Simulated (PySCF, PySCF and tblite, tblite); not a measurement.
# C₇H₇FS: telling isomers apart by computed NMR, part 3 of 4

PySCF and tblite. Atoms count from 0.

### Step 11. The ensemble, isomer B: properties at KT2/pcSseg-1 in methanol

The job: settings as JSON, then the geometry in Å.

```
{"job": {"study": "conf", "smiles": "CSc1cccc(F)c1", "search": {"seed": 442, "n_embed": 60, "ff_keep": 14, "window": 2.5, "nmax": 4, "temps": [250, 298.15, 350], "t_ref": 298.15, "order": 0.001}, "level": {"nmr": {"xc": "KT2", "basis": "pcSseg-1", "solvent": "methanol"}, "sp": {"xc": "B3LYP", "basis": "def2-SVP", "solvent": "methanol"}}, "kind": "conf"}, "charge": 0, "multiplicity": 1}
C      2.880406    -0.622233     0.165702
S      1.967074     0.877195     0.627198
C      0.292042     0.492831     0.235167
C     -0.650709     1.488073     0.492053
C     -1.985306     1.273705     0.216547
C     -2.410688     0.067504    -0.319447
C     -1.460717    -0.903890    -0.565567
F     -1.848780    -2.087957    -1.086864
C     -0.115681    -0.720332    -0.300660
H      2.770876    -0.811333    -0.898084
H      3.920153    -0.412547     0.396709
H      2.534811    -1.464804     0.757342
H     -0.317520     2.425633     0.909078
H     -2.705556     2.050881     0.420326
H     -3.447876    -0.121682    -0.542362
H      0.569874    -1.522100    -0.518549
```

Log:

```text
conformer  sym    E(xTB)   E(DFT)   G(298.15 K)  weight  dipole/D
    1     Cs      0.000    0.000    0.000   0.5821    1.142
    2     Cs      0.299    0.194    0.196   0.4179    3.587

mean shielding (ppm) by class
class atoms           250 K   298.15 K      350 K
  0 C  0            167.281    167.275    167.271
  1 S  1            488.373    488.336    488.307
  2 C  2             45.385     45.389     45.392
  3 C  3             70.948     71.019     71.073
  4 C  4             60.484     60.463     60.446
  5 C  5             79.801      79.79     79.782
  6 C  6             21.433     21.459      21.48
  7 F  7            276.542    276.595    276.637
  8 C  8             80.131     80.079     80.039
  9 H  9,10,11       28.985     28.985     28.985
 10 H  12            24.647     24.651     24.655
 11 H  13            24.178     24.177     24.175
 12 H  14            24.747     24.746     24.746
 13 H  15            24.723     24.718     24.714
```

The search (ETKDG, MMFF94s, GFN2-xTB) embedded 60 structures, kept 2 distinct ones after the force field and 2 after xTB; 2 were carried on (window 2.5 kcal/mol at the search's own energies). Energies: B3LYP/def2-SVP in methanol with D3(BJ).

Conformer by conformer (298 K):

```
no.  group  mirror pair  ΔE xTB  ΔE DFT    ΔG  weight (%)  μ (D)  C0–S1–C2–C3 (°)     A, B, C (GHz)
  1     Cs           no    0.00    0.00  0.00        58.2   1.14             -180  2.53, 0.96, 0.70
  2     Cs           no    0.30    0.19  0.20        41.8   3.59                0  3.15, 0.85, 0.67
```

Energies in kcal/mol. ΔG holds xTB vibrations and rotation, symmetry numbers and mirror pairs.

Weights (%) by temperature:

```
no.  250 K  298 K  350 K
  1   59.8   58.2   57.0
  2   40.2   41.8   43.0
```

Other ways of weighting, at the same temperature:

| scheme | 1 | 2 | mean μ (D) |
| --- | --- | --- | --- |
| DFT free energy | 58 | 42 | 2.16 |
| DFT energy, symmetry counted | 58 | 42 | 2.17 |
| DFT energy alone | 58 | 42 | 2.17 |
| xTB energy, symmetry counted | 62 | 38 | 2.06 |
| xTB free energy | 62 | 38 | 2.06 |
| lowest conformer only | 100 | 0 | 1.14 |
| equal weights | 50 | 50 | 2.37 |
| conformers found from three starts alone | 0 | 100 | 3.59 |

Shifts against references run at the same level (13C TMS 186.5, 1H TMS 31.60 ppm of shielding), by class of atoms, at 298 K:

| atoms | environment | no. 1 | no. 2 | average |
| --- | --- | --- | --- | --- |
| C6 | aromatic carbon bearing fluorine | 165.7 | 164.0 | 165.0 |
| C2 | aromatic carbon bearing sulfur | 141.2 | 140.9 | 141.1 |
| C4 | aromatic CH | 125.4 | 126.8 | 126.0 |
| C3 | aromatic CH | 117.3 | 112.9 | 115.4 |
| C5 | aromatic CH | 106.4 | 107.1 | 106.7 |
| C8 | aromatic CH | 105.0 | 108.3 | 106.4 |
| C0 | methyl carbon bonded to S | 19.0 | 19.4 | 19.2 |
| H13 | hydrogen on an aromatic CH | 7.38 | 7.48 | 7.42 |
| H12 | hydrogen on an aromatic CH | 7.07 | 6.77 | 6.95 |
| H15 | hydrogen on an aromatic CH | 6.75 | 7.06 | 6.88 |
| H14 | hydrogen on an aromatic CH | 6.84 | 6.87 | 6.85 |
| H9, H10, H11 | hydrogen on a methyl carbon bonded to S | 2.60 | 2.62 | 2.61 |
| S1 | sulfide sulfur | 489 (σ) | 487 (σ) | 488 (σ) |
| F7 | aryl fluorine | 275.2 (σ) | 278.5 (σ) | 276.6 (σ) |

Effective distances for nuclear Overhauser effects, ⟨r⁻⁶⟩^(−1/6) over all pairs of two classes (Å): H12···H13 2.45; H13···H14 2.49; H9···H15 2.72; H9···H12 2.87.

### Step 12. GFN2-xTB relaxation, isomer C, conformer 1

The job: settings as JSON, then the geometry in Å.

```
{"job": {"xc": "GFN2-xTB", "basis": "xTB", "kind": "relax"}, "charge": 0, "multiplicity": 1}
C      2.902400     0.056300     0.392100
S      1.912400    -1.091500    -0.616900
C      0.265000    -0.497700    -0.326800
C     -0.626400    -0.505100    -1.428900
C     -1.946400    -0.071400    -1.274700
C     -2.408700     0.388800    -0.051500
C     -1.542400     0.403300     1.042600
C     -0.221900    -0.037700     0.907000
F      0.559600    -0.036900     1.993000
H      3.940700    -0.029900     0.108500
H      2.814100    -0.185500     1.453600
H      2.572600     1.088300     0.224000
H     -0.295400    -0.869900    -2.381700
H     -2.610000    -0.088100    -2.142200
H     -3.433200     0.740100     0.061500
H     -1.889800     0.745700     2.029000
```

Log:

```text
step      E/eV     max force
  0    -721.40151    1.233
  1    -721.44346    0.436
  2    -721.45647    0.313
  3    -721.46727    0.145
  4    -721.46884    0.131
  5    -721.47029    0.116
  6    -721.47126    0.099
  7    -721.47234    0.068
  8    -721.47291    0.048
  9    -721.47317    0.036
 10    -721.47317    0.036
 11    -721.47326    0.034
 12    -721.47348    0.024
 13    -721.47352    0.020
 14    -721.47361    0.022
 15    -721.47371    0.033
 16    -721.47384    0.041
 17    -721.47396    0.033
 18    -721.47408    0.030
 19    -721.47420    0.024
 20    -721.47429    0.028
 21    -721.47437    0.026
 22    -721.47442    0.017
 23    -721.47448    0.017
 24    -721.47454    0.022
 25    -721.47459    0.022
 26    -721.47462    0.017
 27    -721.47466    0.017
 28    -721.47471    0.024
 29    -721.47478    0.033
 30    -721.47486    0.030
 31    -721.47494    0.019
 32    -721.47501    0.026
 33    -721.47510    0.033
 34    -721.47520    0.037
 35    -721.47529    0.026
 36    -721.47536    0.020
 37    -721.47541    0.025
 38    -721.47548    0.035
 39    -721.47555    0.033
 40    -721.47563    0.023
 41    -721.47569    0.022
 42    -721.47575    0.026
 43    -721.47582    0.031
 44    -721.47591    0.027
 45    -721.47603    0.026
 46    -721.47619    0.032
 47    -721.47639    0.035
 48    -721.47660    0.034
 49    -721.47676    0.031
 50    -721.47690    0.032
 51    -721.47704    0.031
 52    -721.47717    0.041
 53    -721.47727    0.035
 54    -721.47738    0.026
 55    -721.47751    0.028
 56    -721.47764    0.039
 57    -721.47775    0.034
 58    -721.47783    0.030
 59    -721.47793    0.022
 60    -721.47801    0.018
 61    -721.47810    0.019
 62    -721.47813    0.010
 63    -721.47815    0.009
 64    -721.47817    0.010
 65    -721.47819    0.010
 66    -721.47820    0.009
 67    -721.47821    0.008
 68    -721.47822    0.010
 69    -721.47824    0.013
 70    -721.47825    0.013
 71    -721.47826    0.009
 72    -721.47827    0.009
 73    -721.47828    0.008
 74    -721.47829    0.010
 75    -721.47829    0.007
 76    -721.47830    0.005
 77    -721.47830    0.004
 78    -721.47830    0.005
 79    -721.47831    0.006
 80    -721.47831    0.007
 81    -721.47832    0.006
 82    -721.47832    0.006
 83    -721.47833    0.006
 84    -721.47834    0.006
 85    -721.47834    0.006
 86    -721.47835    0.007
 87    -721.47836    0.009
 88    -721.47837    0.013
 89    -721.47839    0.012
 90    -721.47841    0.009
 91    -721.47842    0.009
 92    -721.47843    0.009
 93    -721.47844    0.010
 94    -721.47845    0.006
 95    -721.47846    0.006
 96    -721.47846    0.005
 97    -721.47847    0.004
```

The energy fell by 0.077 eV, and the atoms moved 0.14 Å (root mean square).

### Step 13. Shieldings, isomer C, conformer 1: KT2/pcSseg-1 in methanol

The job: settings as JSON, then the geometry in Å.

```
{"job": {"xc": "KT2", "basis": "pcSseg-1", "solvent": "methanol", "kind": "nmr", "pop": false}, "charge": 0, "multiplicity": 1}
C      2.940216     0.008563     0.458684
S      1.905132    -0.909851    -0.722154
C      0.251473    -0.388025    -0.376222
C     -0.658574    -0.486741    -1.428882
C     -1.982137    -0.131531    -1.268462
C     -2.433075     0.343852    -0.046990
C     -1.550503     0.443192     1.012127
C     -0.229375     0.068554     0.846160
F      0.578297     0.158798     1.928654
H      3.953884    -0.077076     0.079253
H      2.873989    -0.430268     1.448657
H      2.634664     1.049568     0.474293
H     -0.298040    -0.850299    -2.378639
H     -2.662166    -0.218328    -2.101748
H     -3.464572     0.631322     0.082930
H     -1.866814     0.797214     1.980930
```

Log:

```text
coarse grid: 14656 points
cycle   1  E = -778.0558551580  dE =  1.259e+00  |g| = 6.733e-01  |ddm| = 4.097e+00
cycle   2  E = -777.9159982458  dE =  1.399e-01  |g| = 1.085e+00  |ddm| = 1.724e+00
cycle   3  E = -778.1388884108  dE = -2.229e-01  |g| = 1.883e-01  |ddm| = 1.196e+00
cycle   4  E = -778.1475455979  dE = -8.657e-03  |g| = 5.428e-02  |ddm| = 2.580e-01
cycle   5  E = -778.1482754046  dE = -7.298e-04  |g| = 1.963e-02  |ddm| = 7.925e-02
cycle   6  E = -778.1483572927  dE = -8.189e-05  |g| = 6.012e-03  |ddm| = 2.291e-02
cycle   7  E = -778.1483654582  dE = -8.166e-06  |g| = 2.351e-03  |ddm| = 8.415e-03
final grid: 139416 points
cycle   8  E = -778.2216596105  dE = -2.194e-04  |g| = 2.985e-02  |ddm| = 1.324e-01
cycle   9  E = -778.2212497744  dE =  4.098e-04  |g| = 5.547e-02  |ddm| = 8.236e-02
cycle  10  E = -778.2218137080  dE = -5.639e-04  |g| = 4.126e-03  |ddm| = 5.909e-02
cycle  11  E = -778.2218162686  dE = -2.561e-06  |g| = 2.069e-03  |ddm| = 5.745e-03
cycle  12  E = -778.2218174524  dE = -1.184e-06  |g| = 4.447e-04  |ddm| = 2.487e-03
cycle  13  E = -778.2218175050  dE = -5.255e-08  |g| = 1.081e-04  |ddm| = 5.849e-04
cycle  14  E = -778.2218175076  dE = -2.601e-09  |g| = 3.003e-05  |ddm| = 1.492e-04
cycle  15  E = -778.2218175078  dE = -2.055e-10  |g| = 1.088e-05  |ddm| = 4.079e-05
converged SCF energy = -778.2218175078

GIAO shielding tensors (ppm)
atom      isotropic    diamagn.    paramagn.     s11        s22        s33       span
  0 C      162.975     251.715     -88.740    146.191    159.896    182.837     36.646
  1 S      500.249    1059.402    -559.153    372.989    408.617    719.141    346.152
  2 C       61.832     265.280    -203.449      7.495     35.420    142.580    135.086
  3 C       61.128     250.471    -189.342    -30.123     56.478    157.030    187.154
  4 C       66.233     253.544    -187.312    -31.052     54.492    175.259    206.311
  5 C       63.889     254.221    -190.332    -29.365     49.330    171.702    201.067
  6 C       71.718     256.593    -184.874     -7.388     61.385    161.157    168.545
  7 C       23.650     248.613    -224.963    -42.543     40.614     72.878    115.421
  8 F      280.552     478.727    -198.175    220.477    268.926    352.254    131.777
  9 H       29.293      27.496       1.797     23.918     26.587     37.373     13.454
 10 H       28.196      30.347      -2.151     23.112     26.938     34.538     11.426
 11 H       28.827      31.179      -2.352     24.753     27.160     34.569      9.816
 12 H       24.223      31.710      -7.486     19.774     23.742     29.155      9.381
 13 H       24.442      29.614      -5.172     21.039     25.759     26.527      5.488
 14 H       24.363      29.593      -5.230     21.056     25.732     26.301      5.245
 15 H       24.380      30.538      -6.158     20.839     24.892     27.410      6.571
```

Run time: 39 s. Hardware: 1 thread of Intel Xeon at 2.70GHz, shared host; peak memory 0.8 GiB.

This run: HOMO -5.33 eV, LUMO -1.41 eV; dipole 1.27 D.

### Step 14. Single-point energy, isomer C, conformer 1: B3LYP/def2-SVP in methanol

Changed since step 13:

```diff
@@ -1,2 +1,2 @@
-{"job": {"xc": "KT2", "basis": "pcSseg-1", "solvent": "methanol", "kind": "nmr", "pop": false}, "charge": 0, "multiplicity": 1}
+{"job": {"xc": "B3LYP", "basis": "def2-SVP", "solvent": "methanol", "kind": "sp"}, "charge": 0, "multiplicity": 1}
 C      2.940216     0.008563     0.458684
```

Log:

```text
coarse grid: 14656 points
cycle   1  E = -768.4405087237  dE =  1.348e+00  |g| = 5.411e-01  |ddm| = 5.157e+00
cycle   2  E = -768.3872122073  dE =  5.330e-02  |g| = 7.494e-01  |ddm| = 1.312e+00
cycle   3  E = -768.5014358700  dE = -1.142e-01  |g| = 1.018e-01  |ddm| = 7.757e-01
cycle   4  E = -768.5039359085  dE = -2.500e-03  |g| = 3.666e-02  |ddm| = 1.517e-01
cycle   5  E = -768.5042723442  dE = -3.364e-04  |g| = 1.092e-02  |ddm| = 5.049e-02
cycle   6  E = -768.5042995210  dE = -2.718e-05  |g| = 3.149e-03  |ddm| = 1.416e-02
cycle   7  E = -768.5043018865  dE = -2.365e-06  |g| = 9.418e-04  |ddm| = 4.423e-03
final grid: 139416 points
cycle   8  E = -768.6069761350  dE = -3.478e-05  |g| = 6.870e-03  |ddm| = 4.053e-02
cycle   9  E = -768.6069661999  dE =  9.935e-06  |g| = 9.877e-03  |ddm| = 1.603e-02
cycle  10  E = -768.6069870323  dE = -2.083e-05  |g| = 7.826e-04  |ddm| = 9.881e-03
cycle  11  E = -768.6069871583  dE = -1.260e-07  |g| = 1.727e-04  |ddm| = 9.769e-04
cycle  12  E = -768.6069871645  dE = -6.172e-09  |g| = 8.112e-05  |ddm| = 2.830e-04
cycle  13  E = -768.6069871662  dE = -1.682e-09  |g| = 2.150e-05  |ddm| = 1.050e-04
cycle  14  E = -768.6069871663  dE = -1.128e-10  |g| = 6.491e-06  |ddm| = 3.619e-05
converged SCF energy = -768.6069871663
```

Run time: 19 s. Hardware: 1 thread of Intel Xeon at 2.70GHz, shared host; peak memory 0.68 GiB.

This run: HOMO -5.92 eV, LUMO -0.53 eV; dipole 1.25 D.

### Step 15. Averages, isomer C: properties at KT2/pcSseg-1 in methanol

The job: settings as JSON, then the geometry in Å.

```
{"job": {"study": "conf", "smiles": "CSc1ccccc1F", "search": {"seed": 442, "n_embed": 60, "ff_keep": 14, "window": 2.5, "nmax": 4, "temps": [250, 298.15, 350], "t_ref": 298.15, "order": 0.001}, "level": {"nmr": {"xc": "KT2", "basis": "pcSseg-1", "solvent": "methanol"}, "sp": {"xc": "B3LYP", "basis": "def2-SVP", "solvent": "methanol"}}, "kind": "conf"}, "charge": 0, "multiplicity": 1}
C      2.940216     0.008563     0.458684
S      1.905132    -0.909851    -0.722154
C      0.251473    -0.388025    -0.376222
C     -0.658574    -0.486741    -1.428882
C     -1.982137    -0.131531    -1.268462
C     -2.433075     0.343852    -0.046990
C     -1.550503     0.443192     1.012127
C     -0.229375     0.068554     0.846160
F      0.578297     0.158798     1.928654
H      3.953884    -0.077076     0.079253
H      2.873989    -0.430268     1.448657
H      2.634664     1.049568     0.474293
H     -0.298040    -0.850299    -2.378639
H     -2.662166    -0.218328    -2.101748
H     -3.464572     0.631322     0.082930
H     -1.866814     0.797214     1.980930
```

Log:

```text
conformer  sym    E(xTB)   E(DFT)   G(298.15 K)  weight  dipole/D
    1     C1      0.000    0.000    0.000   1.0000    1.252

mean shielding (ppm) by class
class atoms           250 K   298.15 K      350 K
  0 C  0            162.975    162.975    162.975
  1 S  1            500.249    500.249    500.249
  2 C  2             61.832     61.832     61.832
  3 C  3             61.128     61.128     61.128
  4 C  4             66.233     66.233     66.233
  5 C  5             63.889     63.889     63.889
  6 C  6             71.718     71.718     71.718
  7 C  7              23.65      23.65      23.65
  8 F  8            280.552    280.552    280.552
  9 H  9,10,11       28.772     28.772     28.772
 10 H  12            24.223     24.223     24.223
 11 H  13            24.442     24.442     24.442
 12 H  14            24.363     24.363     24.363
 13 H  15             24.38      24.38      24.38
```

The search (ETKDG, MMFF94s, GFN2-xTB) embedded 60 structures, kept 2 distinct ones after the force field and 1 after xTB; 1 was carried on (window 2.5 kcal/mol at the search's own energies). Energies: B3LYP/def2-SVP in methanol with D3(BJ).

Conformer by conformer (298 K):

```
no.  group  mirror pair  ΔE xTB  ΔE DFT    ΔG  weight (%)  μ (D)  C0–S1–C2–C3 (°)     A, B, C (GHz)
  1     C1          yes    0.00    0.00  0.00       100.0   1.25              155  2.58, 1.13, 0.81
```

Energies in kcal/mol. ΔG holds xTB vibrations and rotation, symmetry numbers and mirror pairs.

Shifts against references run at the same level (13C TMS 186.5, 1H TMS 31.60 ppm of shielding), by class of atoms, at 298 K:

```csv
atoms,environment,average
C7,aromatic carbon bearing fluorine,162.8
C3,aromatic CH,125.3
C2,aromatic carbon bearing sulfur,124.6
C5,aromatic CH,122.6
C4,aromatic CH,120.2
C6,aromatic CH,114.7
C0,methyl carbon bonded to S,23.5
H12,hydrogen on an aromatic CH,7.37
H14,hydrogen on an aromatic CH,7.23
H15,hydrogen on an aromatic CH,7.22
H13,hydrogen on an aromatic CH,7.16
"H9, H10, H11",hydrogen on a methyl carbon bonded to S,2.83
S1,sulfide sulfur,500 (σ)
F8,aryl fluorine,280.6 (σ)
```

Effective distances for nuclear Overhauser effects, ⟨r⁻⁶⟩^(−1/6) over all pairs of two classes (Å): H12···H13 2.46; H13···H14 2.48; H14···H15 2.49.

[end of part 3 of 4]
